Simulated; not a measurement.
# YLu2O4: testing the lowest cell of a search, part 2 of 4

A search for YLu2O4 left this cell lowest. How does it stand further tests, what are its properties?

DFT PBE, scalar-relativistic, plane waves, PAW. Earlier steps stand in the parts before.

**3. Zone-centre modes**

Contents of input.yaml:

```yaml
crystal:
  lattice:
    - [1.8720286477, 1.0808162437, 8.825040721]
    - [-1.8720286477, 1.0808162437, 8.825040721]
    - [0.0, -2.1616324874, 8.825040721]
  atoms:
    - { symbol: "Y", position: [0.0, 0.0, 0.0] }
    - { symbol: Lu, position: [0.7846601315, 0.7846601315, 0.7846601315] }
    - { symbol: Lu, position: [0.2153398685, 0.2153398685, 0.2153398685] }
    - { symbol: O, position: [0.1224236513, 0.1224236513, 0.1224236513] }
    - { symbol: O, position: [0.7033185231, 0.7033185231, 0.7033185231] }
    - { symbol: O, position: [0.8775763487, 0.8775763487, 0.8775763487] }
    - { symbol: O, position: [0.2966814769, 0.2966814769, 0.2966814769] }
basis:
  ecutwfc: 420
kpoints:
  mp_grid: { grid: [12, 12, 12] }
hamiltonian:
  xc: pbe
scf:
  occupations: { method: gaussian, width: 0.1 }
output:
  eigenvalues: true
phonons:
  method: dfpt
  eigenvectors: true
```

Command:

```
$ dft run input.yaml --threads 3 --pin off --max-ram 7680MiB --backend cpu --events-out ev --progress --plain --runs-dir out
```

What it wrote:

```text
Warning: RAYON_NUM_THREADS=4 ignored (pool sized by the plan → 3); use --threads N
Engine: dft, aarch64-unknown-linux-gnu
Pseudopotentials: kind: paw
Pseudopotential: Y, paw, valence charge 11, recommended cutoff 420 eV (normal), Y.paw
Pseudopotential: Lu, paw, valence charge 25, recommended cutoff 420 eV (normal), Lu.paw
Pseudopotential: O, paw, valence charge 6, recommended cutoff 420 eV (normal), O.paw
Functional definition: PBE
  parameter kappa = 0.804
  parameter beta = 0.06672455060314922
  exchange = pbe_x(kappa = kappa, mu = beta*pi^2/3)
  correlation = pbe_c(beta = beta)
Crystal: 7 atoms, lattice volume = 107.135 Å³
Basis set: ecut = 420 eV, 2111 PW (Γ), exchange–correlation on 128×128×128 points (8 copies of the dense FFT grid, shifted against one another)
Bands: 51, of which v1, the nominal top of the filled ones, is band 43 counted from 1 (42 counted from 0)
Symmetry: 12 space group operations
k-points: 476 of 1728 (irreducible under 2 space group operations, time reversal used)
Non-local potential: Y, projectors of the file, l = 0: 3, l = 1: 2, l = 2: 2, l = 3: 1
Non-local potential: Lu, projectors of the file, l = 0: 3, l = 1: 2, l = 2: 2, l = 3: 3
Non-local potential: O, projectors of the file, l = 0: 2, l = 1: 2, l = 2: 1
PAW form: soft (Blöchl's): semilocal exchange-correlation on the pseudo side does not see the compensation charge
PAW one-centre angular grid: Y, 590 points (default); XC on 64 Gauss nodes
PAW one-centre angular grid: Lu, 590 points (default); XC on 64 Gauss nodes
PAW one-centre angular grid: O, 110 points (default); XC on 64 Gauss nodes
Initial density: superposition of atomic densities (neutral atoms: chi_scale 0, normalization atom), corrected by the library's trained network
Initial wavefunctions: pseudopotential atomic-orbital guess
Functional: x = pbe(κ = 0.804, μ = 0.2195149727645171), c = pbe(β = 0.06672455060314922)
SCF iter   1: F=—  HF=-35596.050520 eV  |F-HF|=—  |Δ(HF+E_count)|=         —  Δρ=5.48e-3  dr2=2.14e-1  ethr=1.77e-3  ⟨swp⟩=8.1  Hψ=108830  notcnv=0
preconditioner: auto → LDOS  [insulator: Δε(μ)=0.150 eV  Ē_g=14.244 eV  σ=0.100 eV  W_gap=0.65  n_scr=36 (ndim 8)  ℏωp=31.9 eV  f_vac=0.049  D(μ)=1.31/eV (n_scr^D=4)  ε∞_Penn≈6.0  β→1.0]
SCF iter   2: F=—  HF=-35596.032510 eV  |F-HF|=—  |Δ(HF+E_count)|=   1.80e-2  Δρ=7.54e-3  dr2=1.98e-1  ethr=2.52e-4  ⟨swp⟩=4.4  Hψ=59794  notcnv=0  defer=1010
SCF iter   3: F=—  HF=-35595.992448 eV  |F-HF|=—  |Δ(HF+E_count)|=   4.01e-2  Δρ=2.41e-3  dr2=1.18e-2  ethr=2.33e-4  ⟨swp⟩=4.2  Hψ=45913  notcnv=0  defer=1049
SCF iter   4: F=—  HF=-35595.991063 eV  |F-HF|=—  |Δ(HF+E_count)|=   1.38e-3  Δρ=1.38e-3  dr2=2.53e-3  ethr=1.39e-5  ⟨swp⟩=2.7  Hψ=47348  notcnv=0  defer=1011
SCF iter   5: F=—  HF=-35595.990544 eV  |F-HF|=—  |Δ(HF+E_count)|=   5.20e-4  Δρ=5.70e-4  dr2=3.29e-4  ethr=2.98e-6  ⟨swp⟩=2.5  Hψ=48653  notcnv=0  defer=1011
SCF iter   6: F=—  HF=-35595.990514 eV  |F-HF|=—  |Δ(HF+E_count)|=   2.99e-5  Δρ=2.50e-4  dr2=6.47e-5  ethr=3.87e-7  ⟨swp⟩=3.4  Hψ=62258  notcnv=0  defer=1011
SCF iter   7: F=—  HF=-35595.990511 eV  |F-HF|=—  |Δ(HF+E_count)|=   2.42e-6  Δρ=1.17e-4  dr2=1.46e-5  ethr=7.62e-8  ⟨swp⟩=3.2  Hψ=57081  notcnv=0  defer=1011
SCF iter   8: F=—  HF=-35595.990504 eV  |F-HF|=—  |Δ(HF+E_count)|=   6.78e-6  Δρ=4.66e-5  dr2=1.82e-6  ethr=1.72e-8  ⟨swp⟩=2.0  Hψ=41495  notcnv=0  defer=1011
SCF iter   9: F=—  HF=-35595.990565 eV  |F-HF|=—  |Δ(HF+E_count)|=   6.04e-5  Δρ=1.74e-5  dr2=2.16e-7  ethr=2.14e-9  ⟨swp⟩=2.0  Hψ=39880  notcnv=0  defer=1011
SCF iter  10: F=—  HF=-35595.990565 eV  |F-HF|=—  |Δ(HF+E_count)|=   3.08e-7  Δρ=4.35e-6  dr2=1.56e-8  ethr=2.54e-10  ⟨swp⟩=2.2  Hψ=41268  notcnv=0  defer=1011
SCF iter  11: F=—  HF=-35595.990565 eV  |F-HF|=—  |Δ(HF+E_count)|=   1.91e-8  Δρ=1.23e-6  dr2=1.31e-9  ethr=1.84e-11  ⟨swp⟩=2.5  Hψ=44163  notcnv=0  defer=1011
SCF iter  12: F=—  HF=-35595.990565 eV  |F-HF|=—  |Δ(HF+E_count)|=  6.91e-10  Δρ=5.83e-7  dr2=3.40e-10  ethr=1.55e-12  ⟨swp⟩=2.4  Hψ=46445  notcnv=0  defer=1011
SCF iter  13: F=—  HF=-35595.990565 eV  |F-HF|=—  |Δ(HF+E_count)|=  1.31e-10  Δρ=3.25e-7  dr2=1.33e-10  ethr=1.00e-12  ⟨swp⟩=2.0  Hψ=42072  notcnv=0  defer=1011
SCF iter  14: F=-35595.990565 eV  HF=-35595.990565 eV  |F-HF|=0.00e0  |Δ(HF+E_count)|=  2.91e-11  Δρ=6.69e-8  dr2=4.20e-12  ethr=1.00e-12  ⟨swp⟩=18.2  Hψ=203574  notcnv=0
SCF 1 converged in 14 iterations: F = -35595.990565 eV  dr2 = 4.20e-12
DFPT response loops at Γ: preconditioner auto → Kerker (q_TF=auto, 2.625 Å⁻¹) (partly filled bands, converged f_vac=0.058); β = 1.00, the filter's whole step (`scf.mixing.beta` (0.50) is not read by the response loops under this deck's `scf.mixing.preconditioner`; to damp them name `kerker` or `kerker_dos`, under which they read `scf.mixing.beta`, and type it under 1.00, their step now; both keys bind the ground state too); Broyden in place of MSR1
the response loops of the zone centre start from zero, take more passes and end by a threshold: the memory limit or budget leaves too little room for the subspace of the ground state's own states beside the solves, or none could be made (phonons.method)
```

It took 23 min on 3 threads of Arm Neoverse V2, shared host.

The run hit its time limit, so its numbers aren't used.

**4. Electronic structure at the relaxed geometry**

Contents of input.yaml:

```yaml
crystal:
  lattice:
    - [1.8720378105, 1.0808215338, 8.8180267928]
    - [-1.8720378105, 1.0808215338, 8.8180267928]
    - [0.0, -2.1616430676, 8.8180267928]
  atoms:
    - { symbol: "Y", position: [0.0, 0.0, 0.0] }
    - { symbol: Lu, position: [0.7846330487, 0.7846330487, 0.7846330487] }
    - { symbol: Lu, position: [0.2153669513, 0.2153669513, 0.2153669513] }
    - { symbol: O, position: [0.1220592653, 0.1220592653, 0.1220592653] }
    - { symbol: O, position: [0.7032737794, 0.7032737794, 0.7032737794] }
    - { symbol: O, position: [0.8779407347, 0.8779407347, 0.8779407347] }
    - { symbol: O, position: [0.2967262206, 0.2967262206, 0.2967262206] }
basis:
  ecutwfc: 420
kpoints:
  mp_grid: { grid: [12, 12, 12] }
  band_path:
    path:
      - [[0.0, 0.0, 0.0], [0.5, 0.5, 0.5], [0.8233178, 0.1766822, 0.5]]
      - [[0.5, -0.1766822, 0.1766822], [0.5, 0.0, 0.0], [0.0, 0.0, 0.0], [0.3383411, -0.3383411, 0.0]]
      - [[0.6616589, 0.0, 0.3383411], [0.5, 0.0, 0.5], [0.0, 0.0, 0.0]]
    npoints: 14
hamiltonian:
  xc: pbe
scf:
  occupations: { method: gaussian, width: 0.1 }
  n_extra_bands: 17
output:
  forces: true
  stress: true
  eigenvalues: true
  populations: true
  dos: { projected: true, de: 0.02, nscf_kmesh: { grid: [15, 15, 15] } }
  bader: true
  write_density: true
  write_potential: true
  elf: true
  volumetric_format: npy
```

Command:

```
$ dft run input.yaml --threads 1 --pin off --max-ram 2560MiB --backend cpu --events-out ev --progress --plain --runs-dir out
```

What it wrote:

```text
Warning: RAYON_NUM_THREADS=4 ignored (pool sized by the plan → 1); use --threads N
basis.fft_grid_basis auto: the FFT boxes are laid along the combinations [[1, -1, 0], [0, 1, 0], [0, -1, 1]] of the cell's own vectors, 3.744, 9.079 and 3.744 Å long. The dense box has 27×64×27 points. Along the cell's own vectors, as sized, it would have 64×64×64, 5.62 times as many. Of the 12 symmetry operations that the crystal satisfies within crystal.symmetry.tolerance (time reversal apart; of a slab, those that keep its plane) the dense box along the cell's own vectors carries 12, and the one as laid loses 8 of those. basis.fft_grid_basis: typed keeps the cell's own vectors: state it where this run's energies or levels are differenced outside the engine with another run's, or held beside a run that keeps those vectors. Those combinations have planes normal to reciprocal vector 3, as the cell's own vectors have. Each planar average written beside output.write_density, output.write_potential has a row for each plane of the box: 27. The volumetric files lie along those combinations, not along the cell's own vectors: a cube or XSF file states them, and fields.json those of NumPy files.
Lu: projections on atomic orbitals take those of the free atom [Kr 4d10] 4f14 5s2 5p6 5d1 6s2, of charge +0.00 (hamiltonian.pseudopotentials.projection_atoms); the dataset's partial waves leave at most 5.1e-5 of an orbital's norm unspanned inside its sphere
scf.n_extra_bands = 17 over 43 filled bands (N_el = 85.0): the run solves 60 bands
[... 10 set-up lines as earlier in the session ...]
Crystal: 7 atoms, lattice volume = 107.051 Å³
Basis set: ecut = 420 eV, 2111 PW (Γ), FFT grids on a1−a2, a2, −a2+a3, exchange–correlation on 54×128×54 points (8 copies of the dense FFT grid, shifted against one another)
Bands: 60, of which v1, the nominal top of the filled ones, is band 43 counted from 1 (42 counted from 0)
[... 2 set-up lines as earlier in the session ...]
k-points: 189 of 1728
[... 10 set-up lines as earlier in the session ...]
SCF iter   1: F=—  HF=-35596.048719 eV  |F-HF|=—  |Δ(HF+E_count)|=         —  Δρ=5.42e-3  dr2=2.09e-1  ethr=1.77e-3  ⟨swp⟩=6.0  Hψ=50305  notcnv=0  defer=157
preconditioner: auto → LDOS  [insulator: Δε(μ)=0.151 eV  Ē_g=15.953 eV  σ=0.100 eV  W_gap=0.65  n_scr=36 (ndim 8)  ℏωp=31.9 eV  f_vac=0.049  D(μ)=1.29/eV (n_scr^D=4)  ε∞_Penn≈5.0  β→1.0]
SCF iter   2: F=—  HF=-35596.037712 eV  |F-HF|=—  |Δ(HF+E_count)|=   1.10e-2  Δρ=7.86e-3  dr2=2.22e-1  ethr=2.46e-4  ⟨swp⟩=3.4  Hψ=23601  notcnv=0  defer=2058
SCF iter   3: F=—  HF=-35595.990548 eV  |F-HF|=—  |Δ(HF+E_count)|=   4.72e-2  Δρ=1.89e-3  dr2=7.23e-3  ethr=2.46e-4  ⟨swp⟩=3.2  Hψ=15864  notcnv=0  defer=1973
SCF iter   4: F=—  HF=-35595.990807 eV  |F-HF|=—  |Δ(HF+E_count)|=   2.59e-4  Δρ=1.18e-3  dr2=2.21e-3  ethr=8.50e-6  ⟨swp⟩=2.1  Hψ=18776  notcnv=0  defer=1960
SCF iter   5: F=—  HF=-35595.990346 eV  |F-HF|=—  |Δ(HF+E_count)|=   4.61e-4  Δρ=5.55e-4  dr2=2.91e-4  ethr=2.60e-6  ⟨swp⟩=2.2  Hψ=18085  notcnv=0  defer=1960
SCF iter   6: F=—  HF=-35595.990355 eV  |F-HF|=—  |Δ(HF+E_count)|=   9.15e-6  Δρ=3.09e-4  dr2=1.04e-4  ethr=3.43e-7  ⟨swp⟩=3.4  Hψ=24090  notcnv=0  defer=1960
SCF iter   7: F=—  HF=-35595.990325 eV  |F-HF|=—  |Δ(HF+E_count)|=   3.05e-5  Δρ=1.25e-4  dr2=1.20e-5  ethr=1.22e-7  ⟨swp⟩=3.1  Hψ=22759  notcnv=0  defer=1960
SCF iter   8: F=—  HF=-35595.990492 eV  |F-HF|=—  |Δ(HF+E_count)|=   1.67e-4  Δρ=4.63e-5  dr2=1.51e-6  ethr=1.41e-8  ⟨swp⟩=2.7  Hψ=21285  notcnv=0  defer=1963
SCF iter   9: F=—  HF=-35595.990492 eV  |F-HF|=—  |Δ(HF+E_count)|=   4.69e-7  Δρ=1.80e-5  dr2=2.90e-7  ethr=1.78e-9  ⟨swp⟩=2.3  Hψ=19008  notcnv=0  defer=1963
SCF iter  10: F=-35595.990492 eV  HF=-35595.990492 eV  |F-HF|=1.77e-8  |Δ(HF+E_count)|=   1.83e-7  Δρ=6.27e-6  dr2=3.48e-8  ethr=1.18e-10  ⟨swp⟩=19.3  Hψ=121232  notcnv=0
SCF 1 converged in 10 iterations: F = -35595.990492 eV  dr2 = 3.48e-8
NSCF: frozen V_eff on 101 k-points
NSCF: frozen V_eff on 344 k-points
SCF converged after 10 iterations
Free energy (F): -35595.990492 eV
Harris-Foulkes:  -35595.990492 eV  (|F-HF|=1.77e-8)
Internal energy: -35595.982994 eV  (E = F + TS)
E sigma→0 (E₀):  -35595.986743 eV
Entropy (-TS):   -0.007498 eV (-1.071 meV/atom)
Fermi energy:    14.218860 eV
--- Per-component energies (eV) ---
  E_band       = -57.821901
  E_kinetic    = 1849.904675
  E_local      = -17374.498731  (includes V_loc(G=0)·N_el)
  E_nonlocal   = 1393.175013
  E_hartree    = 7332.015641
  E_xc         = -910.646366
  E_vxc        = -1099.906776  (∫ρ·V_xc dr)
  E_paw        = -18205.563684  (= ΣΔE_a)
  E_vpaw       = 509.463811  (= ΣTr[D̂ρ^β])
  E_aug_tail   = 0.009781  (compensation charges beyond the density's cutoff)
  E_ewald      = -9680.379323
  E_smearing   = -0.007498  (= −TS)
  E_closure    = 0.000000  (closes the sum)
  Σ components = -35595.990492   (vs F -35595.990492, Δ=0.00e0)
--- Forces (eV/Å), atoms counted from 1 ---
  atom   1  Y     -0.00000000    -0.00000000     0.00000000
  atom   2  Lu    -0.00000000    -0.00000000     0.00508289
  atom   3  Lu     0.00000000     0.00000000    -0.00508289
  atom   4  O      0.00000000     0.00000000     0.00905025
  atom   5  O      0.00000000     0.00000000     0.00364033
  atom   6  O     -0.00000000    -0.00000000    -0.00905025
  atom   7  O     -0.00000000    -0.00000000    -0.00364033
  max |Σ_I F_I| component: 5.78e-19 eV/Å
--- Stress (GPa, compression-positive) ---
        0.025348       0.000000      -0.000000
        0.000000       0.025348      -0.000000
       -0.000000      -0.000000      -0.000528
  P = ⅓ Tr σ = 0.0167 GPa (0.167 kbar)
--- Band table (eV; the first three rows and the last of 189) ---
  k-point 0: bands = ["-42.8628", "-42.8385", "-30.2389", "-13.9715", "-13.6510", "-13.6209", "-13.6209", "-13.5442", "-13.5442", "-10.5164", "-10.0195", "-10.0195", "-6.5867", "-6.3755", "-5.7598", "-4.9423", "7.2192", "7.2872", "7.2872", "7.3553", "7.3553", "7.5806", "7.5806", "7.6799", "7.6920", "8.3583", "8.4342", "8.4342", "8.4368", "8.4434", "8.4434", "8.4781", "8.4913", "8.4958", "8.5254", "8.5254", "8.5256", "8.5256", "8.6464", "9.5980", "9.5980", "10.0228", "12.8216", "15.0367", "15.5522", "15.5522", "15.8746", "16.8798", "16.8798", "17.4434", "18.2574", "18.2574", "19.0581", "19.3105", "19.4854", "19.4854", "20.1645", "20.1645", "20.7574", "20.7574"]
  k-point 1: bands = ["-42.8618", "-42.8383", "-30.2366", "-13.9713", "-13.6952", "-13.6272", "-13.6130", "-13.5735", "-13.5475", "-10.5054", "-10.0753", "-10.0257", "-6.5230", "-6.3221", "-5.6934", "-4.9761", "7.1264", "7.2360", "7.3202", "7.3332", "7.4006", "7.5081", "7.6241", "7.6997", "7.8180", "8.3673", "8.4340", "8.4344", "8.4448", "8.4476", "8.4607", "8.4740", "8.4868", "8.4955", "8.5143", "8.5329", "8.5734", "8.5804", "8.6485", "9.4898", "9.5594", "9.9750", "13.0854", "15.0870", "15.6164", "15.6471", "15.9607", "16.8136", "16.8177", "17.4664", "18.2309", "18.2589", "19.0635", "19.2032", "19.4787", "19.7688", "19.9048", "20.1009", "20.4842", "20.6879"]
  k-point 2: bands = ["-42.8591", "-42.8376", "-30.2304", "-13.9759", "-13.7925", "-13.6463", "-13.6440", "-13.6121", "-13.5569", "-10.4761", "-10.2178", "-10.0427", "-6.3549", "-6.1795", "-5.5245", "-5.0608", "6.9645", "7.0317", "7.3227", "7.4553", "7.4857", "7.5200", "7.7408", "7.7423", "7.9148", "8.3703", "8.4175", "8.4343", "8.4443", "8.4487", "8.4515", "8.4727", "8.5049", "8.5052", "8.5199", "8.5773", "8.6353", "8.6612", "8.8100", "9.2784", "9.4621", "9.8481", "13.7267", "15.1551", "15.7618", "15.8896", "16.0401", "16.6884", "16.7347", "17.6571", "18.2475", "18.2729", "18.7444", "19.1522", "19.4565", "19.5486", "19.7063", "19.9014", "20.4828", "20.4835"]
  k-point 188: bands = ["-42.8628", "-42.8385", "-30.2389", "-13.9770", "-13.6434", "-13.6209", "-13.6209", "-13.5442", "-13.5442", "-10.5238", "-10.0195", "-10.0195", "-6.5263", "-6.3801", "-5.8272", "-4.9268", "7.1759", "7.2852", "7.2852", "7.3623", "7.3623", "7.5301", "7.5742", "7.5742", "7.8136", "8.3915", "8.3915", "8.3936", "8.4464", "8.4464", "8.4464", "8.4668", "8.4668", "8.4713", "8.4913", "8.4958", "8.6535", "8.6535", "9.0094", "9.5602", "9.5602", "9.5757", "13.2316", "14.3118", "15.6656", "15.6656", "16.8269", "16.8819", "16.8819", "17.7408", "17.9799", "17.9864", "17.9864", "18.9937", "19.4999", "19.4999", "20.4925", "20.4925", "20.4982", "20.4982"]
--- Löwdin populations: 7 sites ---
  site symbol       q [e]
     0      Y      9.7623
     1     Lu     24.2124
     2     Lu     24.2124
     3      O      6.6059
     4      O      6.6959
     5      O      6.6059
     6      O      6.6959
  spilling = 0.002464 (of n_electrons = 85.000000)
--- Bader charges: 7 sites ---
  site symbol  charge [e]  shift [e] shared [e]
     0      Y      2.1993     0.0002     2.1993
     1     Lu      1.8927     0.0020     1.8899
     2     Lu      1.8927     0.0020     1.8899
     3      O     -1.5450     0.0015    -1.5473
     4      O     -1.4422     0.0005    -1.4422
     5      O     -1.5449     0.0015    -1.5473
     6      O     -1.4422     0.0005    -1.4422
  maxima off the nuclei: 6, with 0.0103 electrons
  on the straight line to a nucleus their density falls by 8.2e-5 to 8.3e-5 of itself; PAW files or a low cutoff
  can make one that falls by little (a run on other files and one at a higher cutoff tell): if they did, read the shared
  charge, to which what the maxima have on the atom's side is counted
  estimated error of the sums over rays = 6.3e-4 e
```

It took 5 min on 1 thread of Arm Neoverse V2, shared host; peak memory 1.5 GiB.

By site:

| atom | Löwdin electrons | Bader charge (e) | Bader volume (Å³) |
| --- | --- | --- | --- |
| Y1 | 9.76 | +2.20 | 13.6 |
| Lu2 | 24.21 | +1.89 | 14.6 |
| Lu3 | 24.21 | +1.89 | 14.6 |
| O4 | 6.61 | -1.54 | 15.8 |
| O5 | 6.70 | -1.44 | 16.3 |
| O6 | 6.61 | -1.54 | 15.8 |
| O7 | 6.70 | -1.44 | 16.3 |

The Löwdin counts miss 0.21 of the 85 electrons, which the atomic orbitals do not span, so they are no charges.

From bands.tsv, the levels nearest the Fermi level at the path's corners, in eV from the Fermi level:

```
point  band 40  band 41  band 42  band 43  band 44  band 45  band 46  band 47
    Γ    -4.62    -4.62    -4.20    -1.40     0.82     1.33     1.33     1.66
    T    -4.66    -4.66    -4.64    -0.99     0.09     1.45     1.45     2.61
   H2    -4.95    -4.73    -4.46    -0.96     0.36     0.42     1.16     2.09
   H0    -4.95    -4.73    -4.46    -0.96     0.36     0.42     1.16     2.09
    L    -4.96    -4.80    -4.75     0.09     0.76     1.23     1.47     1.51
    Γ    -4.62    -4.62    -4.20    -1.40     0.82     1.33     1.33     1.66
   S0    -4.92    -4.75    -4.46    -0.96     0.35     0.42     1.16     2.12
   S2    -4.92    -4.75    -4.46    -0.96     0.35     0.42     1.16     2.12
    F    -4.87    -4.54    -4.49     0.07     0.79     1.15     1.34     1.57
    Γ    -4.62    -4.62    -4.20    -1.40     0.82     1.33     1.33     1.66
```

States per cell in windows of 1 eV, from dos.tsv and pdos.tsv (zero at the Fermi level):

```
from  to  total  Y 4d  Lu 5d  Lu 4f  O 2p
  -7  -6  13.25  0.65   1.01   3.53  7.73
  -6  -5  28.63  0.29   0.54  22.97  4.55
  -5  -4   5.64  0.09   0.15   1.08  4.18
  -4  -3   0.00  0.00   0.00   0.00  0.00
  -3  -2   0.00  0.00   0.00   0.00  0.00
  -2  -1   0.03  0.00   0.00   0.00  0.00
  -1   0   0.96  0.02   0.56   0.01  0.13
   0   1   3.38  0.72   1.46   0.01  0.53
   1   2   4.87  2.36   1.54   0.01  0.46
   2   3   4.39  1.93   1.74   0.00  0.32
   3   4   4.32  0.92   2.23   0.00  0.33
   4   5   5.98  1.21   3.01   0.00  0.59
   5   6   7.12  1.03   3.61   0.00  0.79
```

A further 36 or so states lie below the table's range.

The maps below are laid out on this run's own conventional cell (a, b, c = 3.744, 3.744, 26.454 Å).

Density in a lattice plane of the grid's cell (edges 3.74 and 26.45 Å, at 0.000 of the third edge), which holds Y and Lu and O.

Ten even steps from ' ' (0.02 e/Å³) to '@' (18.75 e/Å³):
```
            
..          
            
@@..      ..
            
--          
            
            
            
            
            
            
            
--          
            
@@..      ..
            
..          
            
....      ..
```
Columns run along the first of these edges and rows up along the second, over one cell in 6 and 20 even steps from the bottom left corner. Atoms in the plane (fractional): Y at (0.00, 0.00), Lu at (0.00, 0.78), Lu at (1.00, 0.22), O at (1.00, 0.12), O at (1.00, 0.70), O at (1.00, 0.88), O at (1.00, 0.30).

ELF in the same plane.

Values, 12 rows by 6 columns:
```
0.59 0.33 0.04 0.04 0.04 0.33
0.15 0.11 0.09 0.12 0.09 0.11
0.36 0.15 0.04 0.12 0.04 0.15
0.67 0.32 0.06 0.23 0.07 0.32
0.06 0.04 0.04 0.05 0.04 0.04
0.66 0.36 0.09 0.06 0.09 0.36
0.06 0.04 0.04 0.05 0.04 0.04
0.67 0.32 0.07 0.23 0.06 0.32
0.36 0.15 0.04 0.12 0.04 0.15
0.15 0.11 0.09 0.12 0.09 0.11
0.59 0.33 0.04 0.04 0.04 0.33
0.33 0.86 0.06 0.07 0.06 0.86
```
Columns run along the first of these edges and rows up along the second, over one cell in 6 and 12 even steps from the bottom left corner. Atoms in the plane (fractional): Y at (0.00, 0.00), Lu at (0.00, 0.78), Lu at (1.00, 0.22), O at (1.00, 0.12), O at (1.00, 0.70), O at (1.00, 0.88), O at (1.00, 0.30).

Both are smooth fields of the valence electrons: close to the nuclei they are not physical.

Outside the cores ELF peaks at 0.84 in the shell around O, 0.6 Å from O; 0.66 between the atoms, 2.5 Å from O.

[end of part 2 of 4]
